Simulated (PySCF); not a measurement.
# C₂H₄BFO₃: core binding energies at several levels of theory, part 2 of 4

PySCF 2.14.0. Atoms count from 0.

## 5. Core holes by ΔSCF: PBE0, X2C

The job: settings as JSON, then the geometry in Å.

```
{"job": {"kind": "xps", "xc": "PBE0"}, "charge": 0, "multiplicity": 1}
O      2.431280    -0.829902     0.059787
B      1.138019    -0.462023     0.045164
O      0.622814     0.637290     0.680904
C     -0.773164     0.621790     0.473151
C     -1.010493    -0.483064    -0.567937
F     -1.261308     0.072244    -1.790415
O      0.173934    -1.193708    -0.617999
H      2.973360    -0.228504     0.579469
H     -1.294065     0.408175     1.421300
H     -1.121748     1.590108     0.084312
H     -1.851582    -1.157812    -0.339208
```

Method: delta-SCF UKS PBE0, pcX-2 on the ionised atom, pcseg-1 elsewhere, spin-free X2C.

The log of the run:

```text
ground state, core basis on atom 0 (O), 149 functions
  cycle   1  E = -428.73144537  |g| = 9.98e-01
  cycle   2  E = -428.55046699  |g| = 1.43e+00
  cycle   3  E = -428.90617477  |g| = 5.77e-02
  cycle   4  E = -428.90668129  |g| = 3.36e-02
  cycle   5  E = -428.90689540  |g| = 9.39e-03
  cycle   6  E = -428.90691018  |g| = 2.98e-03
  cycle   7  E = -428.90691132  |g| = 3.63e-04
  E(ground) = -428.90648918 Eh
hole in O 1s of atom 0
  cycle   1  E = -408.30917074  |g| = 2.22e+00
  cycle   2  E = -408.24268149  |g| = 1.92e+00
  cycle   3  E = -409.07872180  |g| = 2.80e-01
  cycle   4  E = -409.09113962  |g| = 1.65e-01
  cycle   5  E = -409.10107525  |g| = 2.26e-02
  cycle   6  E = -409.10121643  |g| = 1.10e-02
  cycle   7  E = -409.10126019  |g| = 3.27e-03
  cycle   8  E = -409.10126385  |g| = 1.13e-03
  cycle   9  E = -409.10126423  |g| = 3.69e-04
  E(ion) = -409.10086379 Eh   <S^2> = 0.7572   hole on atom = 1.000   binding energy = 538.939 eV
ground state, core basis on atom 1 (B), 149 functions
  cycle   1  E = -428.88101265  |g| = 6.43e-02
  cycle   2  E = -428.88069686  |g| = 6.41e-02
  cycle   3  E = -428.88139096  |g| = 1.53e-02
  cycle   4  E = -428.88142918  |g| = 4.66e-03
  cycle   5  E = -428.88143264  |g| = 8.40e-04
  cycle   6  E = -428.88143236  |g| = 1.10e-04
  E(ground) = -428.88124770 Eh
hole in B 1s of atom 1
  cycle   1  E = -421.21834359  |g| = 1.19e+00
  cycle   2  E = -420.87013287  |g| = 1.37e+00
  cycle   3  E = -421.55020338  |g| = 3.55e-01
  cycle   4  E = -421.59249818  |g| = 1.42e-01
  cycle   5  E = -421.59928862  |g| = 4.35e-02
  cycle   6  E = -421.59987978  |g| = 1.97e-02
  cycle   7  E = -421.60002717  |g| = 4.24e-03
  cycle   8  E = -421.60003566  |g| = 1.35e-03
  cycle   9  E = -421.60003740  |g| = 7.04e-04
  cycle  10  E = -421.60003726  |g| = 5.56e-04
  cycle  11  E = -421.60003799  |g| = 7.56e-05
  E(ion) = -421.59984777 Eh   <S^2> = 0.7638   hole on atom = 1.000   binding energy = 198.137 eV
ground state, core basis on atom 2 (O), 149 functions
  cycle   1  E = -428.90733476  |g| = 9.18e-02
  cycle   2  E = -428.90718784  |g| = 4.03e-02
  cycle   3  E = -428.90714775  |g| = 4.35e-02
  cycle   4  E = -428.90747030  |g| = 2.23e-03
  cycle   5  E = -428.90747156  |g| = 4.40e-04
  E(ground) = -428.90721514 Eh
hole in O 1s of atom 2
  cycle   1  E = -408.30551082  |g| = 2.24e+00
  cycle   2  E = -408.01799565  |g| = 2.10e+00
  cycle   3  E = -409.07108634  |g| = 3.76e-01
  cycle   4  E = -409.09702226  |g| = 2.30e-01
  cycle   5  E = -409.11599270  |g| = 3.42e-02
  cycle   6  E = -409.11636381  |g| = 9.26e-03
  cycle   7  E = -409.11639883  |g| = 2.05e-03
  cycle   8  E = -409.11639928  |g| = 1.26e-03
  cycle   9  E = -409.11640057  |g| = 3.98e-04
  E(ion) = -409.11612692 Eh   <S^2> = 0.7580   hole on atom = 1.000   binding energy = 538.543 eV
ground state, core basis on atom 3 (C), 149 functions
  cycle   1  E = -428.88107945  |g| = 7.93e-02
  cycle   2  E = -428.88033266  |g| = 8.53e-02
  cycle   3  E = -428.88154640  |g| = 2.09e-02
  cycle   4  E = -428.88161984  |g| = 5.57e-03
  cycle   5  E = -428.88162709  |g| = 4.76e-04
  E(ground) = -428.88157470 Eh
hole in C 1s of atom 3
  cycle   1  E = -417.58778848  |g| = 1.51e+00
  cycle   2  E = -416.95777522  |g| = 1.83e+00
  cycle   3  E = -418.08123515  |g| = 3.62e-01
  cycle   4  E = -418.11835510  |g| = 1.92e-01
  cycle   5  E = -418.13087154  |g| = 3.33e-02
  cycle   6  E = -418.13127776  |g| = 1.07e-02
  cycle   7  E = -418.13132363  |g| = 3.87e-03
  cycle   8  E = -418.13133260  |g| = 1.58e-03
  cycle   9  E = -418.13133502  |g| = 6.22e-04
  cycle  10  E = -418.13133538  |g| = 2.58e-04
  E(ion) = -418.13129755 Eh   <S^2> = 0.7649   hole on atom = 1.000   binding energy = 292.530 eV
ground state, core basis on atom 4 (C), 149 functions
  cycle   1  E = -428.88587475  |g| = 6.37e-02
  cycle   2  E = -428.88583780  |g| = 3.26e-02
  cycle   3  E = -428.88595632  |g| = 2.14e-02
  cycle   4  E = -428.88603574  |g| = 3.31e-03
  cycle   5  E = -428.88603747  |g| = 3.42e-04
  E(ground) = -428.88608246 Eh
hole in C 1s of atom 4
  cycle   1  E = -417.52304981  |g| = 1.51e+00
  cycle   2  E = -415.89747863  |g| = 2.30e+00
  cycle   3  E = -417.91304471  |g| = 6.01e-01
  cycle   4  E = -418.03193775  |g| = 2.86e-01
  cycle   5  E = -418.05856015  |g| = 7.22e-02
  cycle   6  E = -418.06029713  |g| = 2.72e-02
  cycle   7  E = -418.06055731  |g| = 9.11e-03
  cycle   8  E = -418.06060133  |g| = 4.17e-03
  cycle   9  E = -418.06061330  |g| = 1.96e-03
  cycle  10  E = -418.06061667  |g| = 9.45e-04
  cycle  11  E = -418.06061780  |g| = 1.89e-04
  E(ion) = -418.06065806 Eh   <S^2> = 0.7657   hole on atom = 1.000   binding energy = 294.575 eV
ground state, core basis on atom 5 (F), 149 functions
  cycle   1  E = -428.92851954  |g| = 1.12e-01
  cycle   2  E = -428.92829381  |g| = 5.52e-02
  cycle   3  E = -428.92840129  |g| = 4.91e-02
  cycle   4  E = -428.92874473  |g| = 3.07e-03
  cycle   5  E = -428.92874757  |g| = 7.74e-04
  cycle   6  E = -428.92874632  |g| = 1.77e-04
  E(ground) = -428.92870512 Eh
hole in F 1s of atom 5
  cycle   1  E = -402.60136135  |g| = 2.60e+00
  cycle   2  E = -402.60488758  |g| = 2.08e+00
  cycle   3  E = -403.44543109  |g| = 4.06e-01
  cycle   4  E = -403.46376277  |g| = 3.13e-01
  cycle   5  E = -403.50012814  |g| = 3.24e-02
  cycle   6  E = -403.50043592  |g| = 1.54e-02
  cycle   7  E = -403.50053158  |g| = 3.27e-03
  cycle   8  E = -403.50053585  |g| = 1.21e-03
  cycle   9  E = -403.50053669  |g| = 3.33e-04
  E(ion) = -403.50055346 Eh   <S^2> = 0.7556   hole on atom = 1.000   binding energy = 691.935 eV
ground state, core basis on atom 6 (O), 149 functions
  cycle   1  E = -428.90715321  |g| = 1.06e-01
  cycle   2  E = -428.90643162  |g| = 9.10e-02
  cycle   3  E = -428.90753852  |g| = 3.67e-02
  cycle   4  E = -428.90774983  |g| = 5.91e-03
  cycle   5  E = -428.90775590  |g| = 8.31e-04
  cycle   6  E = -428.90775686  |g| = 1.42e-04
  E(ground) = -428.90761214 Eh
hole in O 1s of atom 6
  cycle   1  E = -408.30513605  |g| = 2.24e+00
  cycle   2  E = -408.01475413  |g| = 2.10e+00
  cycle   3  E = -409.06251563  |g| = 4.05e-01
  cycle   4  E = -409.09066959  |g| = 2.64e-01
  cycle   5  E = -409.11388070  |g| = 3.32e-02
  cycle   6  E = -409.11419635  |g| = 1.29e-02
  cycle   7  E = -409.11425869  |g| = 3.47e-03
  cycle   8  E = -409.11426329  |g| = 1.43e-03
  cycle   9  E = -409.11426411  |g| = 3.35e-04
  E(ion) = -409.11408496 Eh   <S^2> = 0.7579   hole on atom = 1.000   binding energy = 538.609 eV
```

Wall time 59 s (1 thread of Arm Neoverse V1, shared host); peak memory 0.56 GiB.

Binding energies by hole, beside the orbital energy of the ground state; the difference holds orbital relaxation and, for a density functional, its self-interaction error:

```csv
hole,stands for,environment,ΔSCF (eV),−ε (eV),⟨S²⟩
O1s on O0,O0,"oxygen bonded to B, H",538.94,523.7,0.757
B1s on B1,B1,"boron bonded to 3 O, in a 5-membered ring",198.14,186.4,0.764
O1s on O2,O2,"oxygen bonded to C, B, in a 5-membered ring",538.54,523.8,0.758
C1s on C3,C3,sp3 CH2 bonded to O,292.53,280.4,0.765
C1s on C4,C4,sp3 CH bonded to F and O,294.57,282.2,0.766
F1s on F5,F5,fluorine on an sp3 carbon,691.94,674.6,0.756
O1s on O6,O6,"oxygen bonded to C, B, in a 5-membered ring",538.61,523.8,0.758
```

## 6. X-ray photoelectron lines: PBE, X2C

The job, as its differences from that of step 5:

```diff
@@ -1,2 +1,2 @@
-{"job": {"kind": "xps", "xc": "PBE0"}, "charge": 0, "multiplicity": 1}
+{"job": {"kind": "xps", "xc": "PBE"}, "charge": 0, "multiplicity": 1}
 O      2.431280    -0.829902     0.059787
```

With the program's defaults for keys left out, this is: delta-SCF UKS PBE, pcX-2 on the ionised atom, pcseg-1 elsewhere, spin-free X2C.

The log of the run:

```text
ground state, core basis on atom 0 (O), 149 functions
  cycle   1  E = -428.68394251  |g| = 1.12e+00
  cycle   2  E = -428.07705024  |g| = 2.13e+00
  cycle   3  E = -428.89710392  |g| = 1.50e-01
  cycle   4  E = -428.90061314  |g| = 9.78e-02
  cycle   5  E = -428.90230937  |g| = 2.95e-02
  cycle   6  E = -428.90246591  |g| = 9.13e-03
  cycle   7  E = -428.90248167  |g| = 1.86e-03
  cycle   8  E = -428.90248237  |g| = 1.07e-03
  cycle   9  E = -428.90248230  |g| = 2.41e-04
  E(ground) = -428.90187164 Eh
hole in O 1s of atom 0
  cycle   1  E = -408.31422110  |g| = 2.24e+00
  cycle   2  E = -405.48190574  |g| = 2.87e+00
  cycle   3  E = -408.62486039  |g| = 1.07e+00
  cycle   4  E = -409.05281961  |g| = 4.13e-01
  cycle   5  E = -409.08980169  |g| = 2.34e-01
  cycle   6  E = -409.10438753  |g| = 1.12e-01
  cycle   7  E = -409.10896775  |g| = 3.35e-02
  cycle   8  E = -409.10936280  |g| = 8.76e-03
  cycle   9  E = -409.10938962  |g| = 3.21e-03
  cycle  10  E = -409.10939279  |g| = 9.21e-04
  cycle  11  E = -409.10939301  |g| = 2.63e-04
  E(ion) = -409.10882660 Eh   <S^2> = 0.7558   hole on atom = 1.000   binding energy = 538.596 eV
ground state, core basis on atom 1 (B), 149 functions
  cycle   1  E = -428.87646911  |g| = 7.17e-02
  cycle   2  E = -428.87561580  |g| = 8.26e-02
  cycle   3  E = -428.87671671  |g| = 3.01e-02
  cycle   4  E = -428.87685580  |g| = 1.12e-02
  cycle   5  E = -428.87688064  |g| = 2.27e-03
  cycle   6  E = -428.87688126  |g| = 3.33e-04
  E(ground) = -428.87659263 Eh
hole in B 1s of atom 1
  cycle   1  E = -421.23083532  |g| = 1.20e+00
  cycle   2  E = -419.09496745  |g| = 2.33e+00
  cycle   3  E = -421.43233811  |g| = 7.02e-01
  cycle   4  E = -421.57892845  |g| = 3.49e-01
  cycle   5  E = -421.61228719  |g| = 1.51e-01
  cycle   6  E = -421.61940897  |g| = 6.05e-02
  cycle   7  E = -421.62060780  |g| = 2.96e-02
  cycle   8  E = -421.62095390  |g| = 4.20e-03
  cycle   9  E = -421.62095928  |g| = 1.87e-03
  cycle  10  E = -421.62096005  |g| = 8.51e-04
  cycle  11  E = -421.62096062  |g| = 4.62e-04
  E(ion) = -421.62067135 Eh   <S^2> = 0.7630   hole on atom = 1.000   binding energy = 197.444 eV
ground state, core basis on atom 2 (O), 149 functions
  cycle   1  E = -428.90231982  |g| = 1.15e-01
  cycle   2  E = -428.90166989  |g| = 6.96e-02
  cycle   3  E = -428.90119290  |g| = 8.75e-02
  cycle   4  E = -428.90252071  |g| = 6.25e-03
  cycle   5  E = -428.90253094  |g| = 1.28e-03
  cycle   6  E = -428.90253027  |g| = 5.18e-04
  cycle   7  E = -428.90252947  |g| = 6.84e-05
  E(ground) = -428.90214076 Eh
hole in O 1s of atom 2
  cycle   1  E = -408.31185536  |g| = 2.25e+00
  cycle   2  E = -407.17213852  |g| = 2.65e+00
  cycle   3  E = -408.95157100  |g| = 6.79e-01
  cycle   4  E = -409.02011556  |g| = 5.30e-01
  cycle   5  E = -409.12024671  |g| = 1.09e-01
  cycle   6  E = -409.12397597  |g| = 4.38e-02
  cycle   7  E = -409.12469700  |g| = 1.07e-02
  cycle   8  E = -409.12473057  |g| = 4.45e-03
  cycle   9  E = -409.12473789  |g| = 1.16e-03
  cycle  10  E = -409.12473864  |g| = 4.49e-04
  E(ion) = -409.12433635 Eh   <S^2> = 0.7565   hole on atom = 1.000   binding energy = 538.181 eV
ground state, core basis on atom 3 (C), 149 functions
  cycle   1  E = -428.87628843  |g| = 9.07e-02
  cycle   2  E = -428.87435260  |g| = 1.18e-01
  cycle   3  E = -428.87656838  |g| = 4.02e-02
  cycle   4  E = -428.87682448  |g| = 1.42e-02
  cycle   5  E = -428.87686518  |g| = 1.40e-03
  cycle   6  E = -428.87686780  |g| = 3.90e-04
  E(ground) = -428.87676305 Eh
hole in C 1s of atom 3
  cycle   1  E = -417.59999898  |g| = 1.52e+00
  cycle   2  E = -414.25039051  |g| = 2.93e+00
  cycle   3  E = -417.66762466  |g| = 1.10e+00
  cycle   4  E = -418.05825412  |g| = 4.91e-01
  cycle   5  E = -418.12991548  |g| = 2.07e-01
  cycle   6  E = -418.14331494  |g| = 8.57e-02
  cycle   7  E = -418.14588669  |g| = 1.99e-02
  cycle   8  E = -418.14602979  |g| = 7.83e-03
  cycle   9  E = -418.14605093  |g| = 2.67e-03
  cycle  10  E = -418.14605340  |g| = 4.52e-04
  E(ion) = -418.14597162 Eh   <S^2> = 0.7619   hole on atom = 1.000   binding energy = 292.000 eV
ground state, core basis on atom 4 (C), 149 functions
  cycle   1  E = -428.88070900  |g| = 7.87e-02
  cycle   2  E = -428.88036375  |g| = 5.53e-02
  cycle   3  E = -428.88062082  |g| = 4.20e-02
  cycle   4  E = -428.88091840  |g| = 7.57e-03
  cycle   5  E = -428.88092877  |g| = 1.09e-03
  cycle   6  E = -428.88093000  |g| = 4.50e-04
  E(ground) = -428.88094450 Eh
hole in C 1s of atom 4
  cycle   1  E = -417.53841458  |g| = 1.52e+00
  cycle   2  E = -411.20991397  |g| = 3.53e+00
  cycle   3  E = -417.46159636  |g| = 1.24e+00
  cycle   4  E = -417.98559961  |g| = 5.07e-01
  cycle   5  E = -418.05594383  |g| = 2.57e-01
  cycle   6  E = -418.07478109  |g| = 1.00e-01
  cycle   7  E = -418.07827821  |g| = 2.71e-02
  cycle   8  E = -418.07855585  |g| = 9.49e-03
  cycle   9  E = -418.07858672  |g| = 3.42e-03
  cycle  10  E = -418.07859072  |g| = 6.61e-04
  cycle  11  E = -418.07859166  |g| = 2.72e-04
  E(ion) = -418.07859614 Eh   <S^2> = 0.7623   hole on atom = 1.000   binding energy = 293.947 eV
ground state, core basis on atom 5 (F), 149 functions
  cycle   1  E = -428.92384972  |g| = 1.40e-01
  cycle   2  E = -428.92293010  |g| = 9.09e-02
  cycle   3  E = -428.92290258  |g| = 9.30e-02
  cycle   4  E = -428.92415727  |g| = 7.88e-03
  cycle   5  E = -428.92416649  |g| = 1.68e-03
  cycle   6  E = -428.92416728  |g| = 5.15e-04
  cycle   7  E = -428.92416763  |g| = 1.15e-04
  E(ground) = -428.92404120 Eh
hole in F 1s of atom 5
  cycle   1  E = -402.60431476  |g| = 2.61e+00
  cycle   2  E = -401.82104939  |g| = 2.61e+00
  cycle   3  E = -403.21621914  |g| = 8.43e-01
  cycle   4  E = -403.37415075  |g| = 5.99e-01
  cycle   5  E = -403.50208948  |g| = 1.19e-01
  cycle   6  E = -403.50619386  |g| = 6.08e-02
  cycle   7  E = -403.50758173  |g| = 1.59e-02
  cycle   8  E = -403.50767308  |g| = 3.48e-03
  cycle   9  E = -403.50767924  |g| = 8.15e-04
  cycle  10  E = -403.50767875  |g| = 3.49e-04
  E(ion) = -403.50763698 Eh   <S^2> = 0.7546   hole on atom = 1.000   binding energy = 691.616 eV
ground state, core basis on atom 6 (O), 149 functions
  cycle   1  E = -428.90207130  |g| = 1.21e-01
  cycle   2  E = -428.90050489  |g| = 1.11e-01
  cycle   3  E = -428.90153391  |g| = 7.75e-02
  cycle   4  E = -428.90251951  |g| = 1.13e-02
  cycle   5  E = -428.90254046  |g| = 1.96e-03
  cycle   6  E = -428.90254068  |g| = 4.40e-04
  E(ground) = -428.90230677 Eh
hole in O 1s of atom 6
  cycle   1  E = -408.31132820  |g| = 2.25e+00
  cycle   2  E = -407.30696588  |g| = 2.61e+00
  cycle   3  E = -408.94868523  |g| = 7.08e-01
  cycle   4  E = -409.01717514  |g| = 5.58e-01
  cycle   5  E = -409.12045230  |g| = 8.54e-02
  cycle   6  E = -409.12207456  |g| = 5.02e-02
  cycle   7  E = -409.12299172  |g| = 1.16e-02
  cycle   8  E = -409.12304161  |g| = 3.64e-03
  cycle   9  E = -409.12304731  |g| = 7.94e-04
  cycle  10  E = -409.12304768  |g| = 3.15e-04
  E(ion) = -409.12275835 Eh   <S^2> = 0.7564   hole on atom = 1.000   binding energy = 538.229 eV
```

Wall time 31 s (1 thread of Arm Neoverse V1, shared host); peak memory 0.56 GiB.

The holes in one table. −ε is the ground-state orbital energy:

```csv
hole,stands for,environment,ΔSCF (eV),−ε (eV),⟨S²⟩
O1s on O0,O0,"oxygen bonded to B, H",538.60,511.2,0.756
B1s on B1,B1,"boron bonded to 3 O, in a 5-membered ring",197.44,178.7,0.763
O1s on O2,O2,"oxygen bonded to C, B, in a 5-membered ring",538.18,511.3,0.756
C1s on C3,C3,sp3 CH2 bonded to O,292.00,271.0,0.762
C1s on C4,C4,sp3 CH bonded to F and O,293.95,272.8,0.762
F1s on F5,F5,fluorine on an sp3 carbon,691.62,660.6,0.755
O1s on O6,O6,"oxygen bonded to C, B, in a 5-membered ring",538.23,511.3,0.756
```

[end of part 2 of 4]
